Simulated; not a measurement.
# AlBrClH4NSi: energies of removing a hydrogen

A script is to give energies of removing a hydrogen; the system is AlBrClH4NSi.

Program: the Python package of the program. Level of theory: r2SCAN/def2-TZVP. These are calculated values, not measurements.

### 1 The system

Bond lengths: N1–Al2 1.891 Å, Al2–Br3 2.347 Å, Al2–Si4 2.280 Å, Si4–Cl5 2.121 Å, N1–H6 1.106 Å, N1–H7 1.060 Å, Si4–H8 1.478 Å, Si4–H9 1.530 Å. Angles: N1–Al2–Br3 118.5°, N1–Al2–Si4 121.7°, Br3–Al2–Si4 119.8°, Al2–N1–H6 106.3°, Al2–N1–H7 107.3°, H6–N1–H7 101.7°, Al2–Si4–Cl5 110.9°, Al2–Si4–H8 110.5°, Al2–Si4–H9 111.9°, Cl5–Si4–H8 107.0°, Cl5–Si4–H9 107.8°, H8–Si4–H9 108.5°.

No structure file is read: the coordinates are typed or built in the script.

### 2 Script

The input, bde_albrclh4nsi.py:

```python
# -*- coding: utf-8 -*-
"""Cost of removing each kind of hydrogen from AlBrClH4NSi, fragments frozen."""

import dft as az


def energy(molecule, charge=0, unpaired=0):
    calc = molecule.calculation().basis(gaussian="def2-TZVP").functional("r2scan")
    if charge:
        calc = calc.charge(charge)
    if unpaired:
        calc = calc.spin("collinear", total=unpaired)
    return calc.run().report["free_energy_ev"]

def without(molecule, index):
    rest = az.Crystal.molecule()
    for i, site in enumerate(molecule.cartesian_sites):
        if i != index:
            rest = rest.atom(site.symbol, site.position_ang)
    return rest

geometry_ang = [
    ("N", (1.6469, 1.044, -0.8875)),
    ("Al", (0.9092, -0.3608, 0.1414)),
    ("Br", (2.3615, -1.9585, 1.0604)),
    ("Si", (-1.3364, -0.5363, 0.4957)),
    ("Cl", (-2.3834, 1.026, -0.4856)),
    ("H", (1.2683, 1.9848, -0.4454)),
    ("H", (1.1581, 1.0371, -1.8279)),
    ("H", (-1.8488, -1.8099, -0.0519)),
    ("H", (-1.6869, -0.4727, 1.9837)),
]
albrclh4nsi = az.Crystal.molecule()
for symbol, xyz in geometry_ang:
    albrclh4nsi = albrclh4nsi.atom(symbol, xyz)

whole = energy(albrclh4nsi, 0)
hydrogen = energy(az.Crystal.molecule().atom("H", (0, 0, 0)), 0, 1)
print(f"E(molecule) = {whole:.5f} eV, E(H) = {hydrogen:.5f} eV")
for index in [6, 8]:
    radical = energy(without(albrclh4nsi, index), 0, 1)
    print(f"H{index}: homolysis {23.060548 * (radical + hydrogen - whole):.1f} kcal/mol")
    anion = energy(without(albrclh4nsi, index), -1)
    print(f"H{index}: loss of a proton {23.060548 * (anion - whole):.1f} kcal/mol")
```

### 3 The calls as engine input

The engine receives this input (first run):

```yaml
crystal:
  periodic: [false, false, false]
  atoms:
    - { symbol: "N", position_ang: [1.6469, 1.044, -0.8875] }
    - { symbol: Al, position_ang: [0.9092, -0.3608, 0.1414] }
    - { symbol: Br, position_ang: [2.3615, -1.9585, 1.0604] }
    - { symbol: Si, position_ang: [-1.3364, -0.5363, 0.4957] }
    - { symbol: Cl, position_ang: [-2.3834, 1.026, -0.4856] }
    - { symbol: H, position_ang: [1.2683, 1.9848, -0.4454] }
    - { symbol: H, position_ang: [1.1581, 1.0371, -1.8279] }
    - { symbol: H, position_ang: [-1.8488, -1.8099, -0.0519] }
    - { symbol: H, position_ang: [-1.6869, -0.4727, 1.9837] }
basis:
  gaussian:
    orbitals: def2-TZVP
hamiltonian:
  xc: r2scan
```

### 4 The run

Launch:

```sh
python bde_albrclh4nsi.py
```

What it wrote:

```text
E(molecule) = -98600.22076 eV, E(H) = -13.60370 eV
H6: homolysis 107.1 kcal/mol
H6: loss of a proton 371.9 kcal/mol
H8: homolysis 82.7 kcal/mol
H8: loss of a proton 351.7 kcal/mol
```

Run time: 2.2 min. Hardware: 1 thread of Arm Neoverse V1, shared host; peak memory 0.46 GiB.

### 5 What changed from run to run

The engine's inputs for some of the other runs:

Run 2, against run 1:

```diff
@@ -4,9 +4 @@
-    - { symbol: "N", position_ang: [1.6469, 1.044, -0.8875] }
-    - { symbol: Al, position_ang: [0.9092, -0.3608, 0.1414] }
-    - { symbol: Br, position_ang: [2.3615, -1.9585, 1.0604] }
-    - { symbol: Si, position_ang: [-1.3364, -0.5363, 0.4957] }
-    - { symbol: Cl, position_ang: [-2.3834, 1.026, -0.4856] }
-    - { symbol: H, position_ang: [1.2683, 1.9848, -0.4454] }
-    - { symbol: H, position_ang: [1.1581, 1.0371, -1.8279] }
-    - { symbol: H, position_ang: [-1.8488, -1.8099, -0.0519] }
-    - { symbol: H, position_ang: [-1.6869, -0.4727, 1.9837] }
+    - { symbol: H, position_ang: [0.0, 0.0, 0.0] }
@@ -17,0 +10,3 @@
+magnetization:
+  spin_polarized: true
+  initial_magnetization: 1.0
```

Run 4, against run 1:

```diff
@@ -10 +9,0 @@
-    - { symbol: H, position_ang: [1.1581, 1.0371, -1.8279] }
@@ -17,0 +17 @@
+total_charge: -1.0
```

Run 5, against run 1:

```diff
@@ -12 +11,0 @@
-    - { symbol: H, position_ang: [-1.6869, -0.4727, 1.9837] }
@@ -17,0 +17,3 @@
+magnetization:
+  spin_polarized: true
+  initial_magnetization: 1.0
```

### 6 What the script built

Run 6 starts from these 8 atoms:

```xyz
8

N     1.647    1.044   -0.887
Al    0.909   -0.361    0.141
Br    2.361   -1.958    1.060
Si   -1.336   -0.536    0.496
Cl   -2.383    1.026   -0.486
H     1.268    1.985   -0.445
H     1.158    1.037   -1.828
H    -1.849   -1.810   -0.052
```

### 7 The engine's runs

One row for each of the 6 runs:

| run | system | unpaired or total moment | energy (eV) | <S²> | SCF cycles | CPU time (s) |
| --- | --- | --- | --- | --- | --- | --- |
| 1 | AlBrClH4NSi | not set | -98600.2208 | 0.00 | 19 | 18 |
| 2 | H | 1 | -13.6037 | 0.75 | 8 | 0.29 |
| 3 | AlBrClH3NSi | 1 | -98581.9745 | 0.76 | 33 | 45 |
| 4 | AlBrClH3NSi, charge -1 | not set | -98584.0941 | 0.00 | 19 | 16 |
| 5 | AlBrClH3NSi | 1 | -98583.0325 | 0.76 | 21 | 34 |
| 6 | AlBrClH3NSi, charge -1 | not set | -98584.9684 | 0.00 | 18 | 15 |

Totals carry meaning only in balanced differences at one level of theory.

### 8 Summary of results

| quantity | value |
| --- | --- |
| weakest bond to hydrogen among those tried (homolysis) | H8 (counted from 0), 82.7 kcal/mol |
| easiest loss of a proton among those tried | H8, 351.7 kcal/mol |
| runs compared | 6 |

The fragments aren't relaxed and zero-point energy is left out, so these aren't bond dissociation enthalpies. Losing a bare proton in the gas phase costs far more than homolysis, as charges must be parted. All 6 runs converged, in 8 to 33 cycles. What to keep in mind:
- The geometry is a force-field or estimated start, not a minimum of this method, and the basis set is short of its limit. All parts are taken at fixed geometry, without zero-point energy.
- The spin-orbit lowering of heavy atoms is left out.
- Anions want diffuse functions, which this basis lacks.
